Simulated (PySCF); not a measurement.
# SiI3⁺ at other levels of theory

Starting from one script, swap the method and compare what comes out for SiI3⁺.

Computed with PySCF 2.14.0. Level: method and basis as typed in the scripts.

3 further runs of the same task are left out: 1 for a known fault of the program, 2 that didn't finish. Runs told in other sessions of the task aren't counted.

### 1 Starting geometry

SiI3⁺: 4 atoms, charge 1, spin multiplicity 1.

Bond lengths: Si1–I2 2.349 Å, Si1–I3 2.349 Å, Si1–I4 2.349 Å. Angles: I2–Si1–I3 120.0°, I2–Si1–I4 120.0°, I3–Si1–I4 120.0°.

### 2 The run that the others are compared with

input.py

```python
from pyscf import gto, dft

mol = gto.M(
    atom='Si 0 0 0; I 2.3489 0 0; I -1.1745 2.0342 0; I -1.1745 -2.0342 0',
    basis='sbkjc',
    ecp={'Si': 'sbkjc', 'I': 'sbkjc'},
    charge=1,
    spin=0,
    verbose=3,
)
mf = dft.RKS(mol, xc='hcth407')
mf.kernel()
mf.stability(internal=True, external=True)
mf.dip_moment()
print('orbital energies (hartree):', mf.mo_energy[..., max(0, mol.nelec[1]-3):mol.nelec[0]+3].round(4))
```

On the command line:

```
$ OMP_NUM_THREADS=1 python input.py
```

The log of the run:

```text
converged SCF energy = -38.2096896021746
<class 'pyscf.dft.rks.RKS'> wavefunction is stable in the internal stability analysis

WARN: QR decomposition removed 1 vectors.

<class 'pyscf.dft.rks.RKS'> wavefunction is stable in the real -> complex stability analysis
<class 'pyscf.dft.rks.RKS'> wavefunction is stable in the RHF/RKS -> UHF/UKS stability analysis

WARN: System has nonzero charge 1; the dipole moment is origin-dependent.
Location of origin: [0. 0. 0.]

Dipole moment(X, Y, Z, Debye): -0.00000, -0.00000, -0.00000
orbital energies (hartree): [-0.4539 -0.4539 -0.437  -0.3395 -0.3327 -0.2152]
```

It took 32 s on 1 thread of Arm Neoverse N1, shared host; peak memory 0.32 GiB.

Base result: E(SCF) = -38.209690 Eh, internal stable; real -> complex stable; RHF/RKS -> UHF/UKS stable.

The dipole of an ion depends on the origin.

### 3 Wb97

Edit 1 changes functional: hcth407 → wb97.

input.py, as its differences from that of step 2:

```diff
@@ -10,3 +10,3 @@
 )
-mf = dft.RKS(mol, xc='hcth407')
+mf = dft.RKS(mol, xc='wb97')
 mf.kernel()
```

On the command line:

```
$ OMP_NUM_THREADS=1 python input.py
```

The log of the run:

```text
converged SCF energy = -37.8796714835315
<class 'pyscf.dft.rks.RKS'> wavefunction is stable in the internal stability analysis
<class 'pyscf.dft.rks.RKS'> wavefunction is stable in the real -> complex stability analysis
<class 'pyscf.dft.rks.RKS'> wavefunction is stable in the RHF/RKS -> UHF/UKS stability analysis

WARN: System has nonzero charge 1; the dipole moment is origin-dependent.
Location of origin: [0. 0. 0.]

Dipole moment(X, Y, Z, Debye): -0.00002,  0.00000, -0.00000
orbital energies (hartree): [-0.5728 -0.5728 -0.5633 -0.252  -0.2251 -0.1041]
```

Run time: 26 s. Hardware: 1 thread of Arm Neoverse N1, shared host; peak memory 0.32 GiB.

Result: E(SCF) = -37.879671 Eh, internal stable; real -> complex stable; RHF/RKS -> UHF/UKS stable.

### 4 Blyp

Edit 2 changes functional: hcth407 → blyp.

input.py, as its differences from that of step 2:

```diff
@@ -10,3 +10,3 @@
 )
-mf = dft.RKS(mol, xc='hcth407')
+mf = dft.RKS(mol, xc='blyp')
 mf.kernel()
```

On the command line:

```
$ OMP_NUM_THREADS=1 python input.py
```

The log of the run:

```text
converged SCF energy = -37.8132828405774
<class 'pyscf.dft.rks.RKS'> wavefunction is stable in the internal stability analysis

WARN: QR decomposition removed 1 vectors.

<class 'pyscf.dft.rks.RKS'> wavefunction is stable in the real -> complex stability analysis
<class 'pyscf.dft.rks.RKS'> wavefunction is stable in the RHF/RKS -> UHF/UKS stability analysis

WARN: System has nonzero charge 1; the dipole moment is origin-dependent.
Location of origin: [0. 0. 0.]

Dipole moment(X, Y, Z, Debye): -0.00002,  0.00000, -0.00000
orbital energies (hartree): [-0.4395 -0.4395 -0.4233 -0.3239 -0.3175 -0.2018]
```

Wall time 25 s (1 thread of Arm Neoverse N1, shared host); peak memory 0.32 GiB.

Outcome: E(SCF) = -37.813283 Eh, internal stable; real -> complex stable; RHF/RKS -> UHF/UKS stable.

### 5 Wb97x

Edit 3 changes functional: hcth407 → wb97x.

input.py, as its differences from that of step 2:

```diff
@@ -10,3 +10,3 @@
 )
-mf = dft.RKS(mol, xc='hcth407')
+mf = dft.RKS(mol, xc='wb97x')
 mf.kernel()
```

On the command line:

```
$ OMP_NUM_THREADS=1 python input.py
```

The log of the run:

```text
converged SCF energy = -37.902816901935
<class 'pyscf.dft.rks.RKS'> wavefunction is stable in the internal stability analysis
<class 'pyscf.dft.rks.RKS'> wavefunction is stable in the real -> complex stability analysis
<class 'pyscf.dft.rks.RKS'> wavefunction is stable in the RHF/RKS -> UHF/UKS stability analysis

WARN: System has nonzero charge 1; the dipole moment is origin-dependent.
Location of origin: [0. 0. 0.]

Dipole moment(X, Y, Z, Debye):  0.00007, -0.00000, -0.00000
orbital energies (hartree): [-0.5646 -0.5646 -0.5541 -0.2542 -0.2314 -0.1101]
```

Run time: 25 s. Hardware: 1 thread of Arm Neoverse N1, shared host.

This run: E(SCF) = -37.902817 Eh, internal stable; real -> complex stable; RHF/RKS -> UHF/UKS stable.

### 6 Side by side

```
  run  E(SCF) (hartree)  from base (eV)  after the SCF
 base        -38.209690               0         stable
 wb97        -37.879671  not comparable         stable
 blyp        -37.813283  not comparable         stable
wb97x        -37.902817  not comparable         stable
```

Wall time on 1 thread of Arm Neoverse N1, shared host, start-up included: base 32 s; wb97 26 s; blyp 25 s; wb97x 25 s.

**Reading.** A lower total energy from another functional means nothing by itself.
